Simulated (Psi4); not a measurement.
# B3LYP/aug-pcseg-3 (density fitting, sweep point 4) run of SiSe (SMILES [Si][Se])

What is the vertical electron affinity of SiSe at B3LYP/aug-pcseg-3 (density fitting, sweep point 4)? 

The calculation is run with Psi4 1.11.

**1. The structure to begin with**

SiSe has 2 atoms, charge 0, and is taken as a singlet. SMILES: `[Si][Se]`. Geometry: a GFN2-xTB relaxation, a rough one for these elements and not checked as a minimum.

Bond lengths: Si1–Se2 2.125 Å.

**2. A single-point energy at B3LYP/aug-pcseg-3 (density fitting, sweep point 4)**

job.dat

```
memory 1.6 GB

molecule m {
  0 1
  Si     0.000000     0.000000     0.000000
  Se     0.000000     0.000000     2.124530
  symmetry c1
}

set {
  puream true
  scf_type df
  dft_radial_points 99
  dft_spherical_points 590
}

energy("b3lyp/aug-pcseg-3")
print_variables()
```

Launch:

```console
psi4 -i job.dat -o job.out -n 1
```

job.out:

```text
[...]
  Running in c1 symmetry.
[...]
  Nuclear repulsion =  118.561918296715035
[...]
  Multiplicity = 1
[...]
  Nalpha       = 24
  Nbeta        = 24
[...]
    Number of basis functions: 182
[...]
   @DF-RKS iter   1: -2690.13823551676614   -1.73728e+00   1.34542e-02 ADIIS/DIIS
[...]
   @DF-RKS iter  10: -2691.18801393164722   -9.87902e-08   5.13180e-07 DIIS
[...]
    Orbital Energies [Eh]
    ---------------------
    Doubly Occupied:
       1A   -453.779641     2A    -66.150034     3A    -57.999932
       4A    -52.045883     5A    -52.045883     6A    -52.045377
       7A     -7.798470     8A     -5.738811     9A     -5.738811
      10A     -5.737770    11A     -5.324976    12A     -3.683590
      13A     -3.683590    14A     -3.677965    15A     -2.092141
      16A     -2.092141    17A     -2.091971    18A     -2.091478
      19A     -2.091478    20A     -0.685150    21A     -0.442880
      22A     -0.279990    23A     -0.273431    24A     -0.273431
[...]
  @DF-RKS Final Energy: -2691.18801393164722
   => Energetics <=
    Nuclear Repulsion Energy =            118.5619182967150351
    One-Electron Energy =               -3982.5677292071231932
    Two-Electron Energy =                1259.7779082331046538
    DFT Exchange-Correlation Energy =     -86.9601112543441985
    Empirical Dispersion Energy =           0.0000000000000000
    VV10 Nonlocal Energy =                  0.0000000000000000
    Total Energy =                      -2691.1880139316472196
[...]
 Multipole Moments:
 ------------------------------------------------------------------------------------
     Multipole            Electronic (a.u.)      Nuclear  (a.u.)        Total (a.u.)
 ------------------------------------------------------------------------------------
 L = 1.  Multiply by 2.5417464519 to convert [e a0] to [Debye]
 Dipole X            :         -0.0000000            0.0000000           -0.0000000
 Dipole Y            :         -0.0000000            0.0000000           -0.0000000
 Dipole Z            :          5.5672635           -6.2370844           -0.6698210
 Magnitude           :                                                    0.6698210
[...]
```

Wall time 8.7 s (1 thread of Intel Xeon 6975P-C (Granite Rapids), shared host); peak memory 0.92 GiB.

**3. The doublet anion, same level**

input.dat

```
memory 1600 mb

molecule {
  -1 2
  Si     0.000000     0.000000     0.000000
  Se     0.000000     0.000000     2.124530
  units angstrom
  symmetry c1
}

set reference uks
set puream true
set scf_type df
set dft_radial_points 99
set dft_spherical_points 590
set maxiter 150

e_tot, wfn = energy("b3lyp/aug-pcseg-3", return_wfn=True)
```

Launch:

```console
psi4 -n 1 input.dat output.dat
```

output.dat:

```text
[...]
  Running in c1 symmetry.
[...]
  Nuclear repulsion =  118.561918296715035
[...]
  Multiplicity = 2
[...]
  Nalpha       = 25
  Nbeta        = 24
[...]
    Number of basis functions: 182
[...]
   @DF-UKS iter   1: -2690.11082108720530   -1.70986e+00   1.35745e-02 ADIIS/DIIS
[...]
   @DF-UKS iter  11: -2691.21648447110738   -9.98989e-08   4.09194e-07 DIIS
[...]
   @S^2 Observed:                7.549497328E-01
[...]
    Orbital Energies [Eh]
    ---------------------
    Alpha Occupied:
       1A   -453.565841     2A    -65.914417     3A    -57.786740
       4A    -51.832970     5A    -51.832436     6A    -51.832203
       7A     -7.585888     8A     -5.527276     9A     -5.526315
      10A     -5.524510    11A     -5.091765    12A     -3.451364
      13A     -3.449800    14A     -3.446097    15A     -1.881227
      16A     -1.880702    17A     -1.878934    18A     -1.878356
      19A     -1.878101    20A     -0.480833    21A     -0.239100
      22A     -0.080593    23A     -0.078019    24A     -0.076859
      25A      0.040117
    Alpha Virtual:
[...]
  @DF-UKS Final Energy: -2691.21648447110738
   => Energetics <=
    Nuclear Repulsion Energy =            118.5619182967150351
    One-Electron Energy =               -3992.9046977732668893
    Two-Electron Energy =                1270.2577147877666448
    DFT Exchange-Correlation Energy =     -87.1314197823227090
    Empirical Dispersion Energy =           0.0000000000000000
    VV10 Nonlocal Energy =                  0.0000000000000000
    Total Energy =                      -2691.2164844711073783
[...]
 Multipole Moments:
 ------------------------------------------------------------------------------------
     Multipole            Electronic (a.u.)      Nuclear  (a.u.)        Total (a.u.)
 ------------------------------------------------------------------------------------
 L = 1.  Multiply by 2.5417464519 to convert [e a0] to [Debye]
 Dipole X            :          0.0000000            0.0000000            0.0000000
 Dipole Y            :         -0.0000000            0.0000000           -0.0000000
 Dipole Z            :          7.5012924           -6.2370844            1.2642080
 Magnitude           :                                                    1.2642080
[...]
```

Run time: 14 s. Hardware: 1 thread of Intel Xeon 6975P-C (Granite Rapids), shared host; peak memory 0.92 GiB.

**4. Results**

At B3LYP/aug-pcseg-3 (density fitting, sweep point 4):

| quantity | value |
| --- | --- |
| singlet SiSe: total energy | -2691.18801 Eh |
| singlet SiSe: dipole moment | 1.70 D |
| singlet SiSe: HOMO energy | -7.44 eV |
| singlet SiSe: LUMO energy | -2.77 eV |
| singlet SiSe: HOMO–LUMO gap | 4.67 eV |
| doublet anion: total energy | -2691.21648 Eh |
| doublet anion: HOMO energy (highest over α and β) | 1.09 eV |
| doublet anion: LUMO energy (lowest over α and β) | 2.35 eV |
| doublet anion: ⟨S²⟩ | 0.755 |
| vertical electron affinity (to the doublet anion) | 0.775 eV |

At fixed nuclei the extra electron is bound by 0.77 eV (17.9 kcal/mol). The HOMO (doublet anion) lies at positive energy, 1.09 eV; only total energies tell whether the electron is bound.
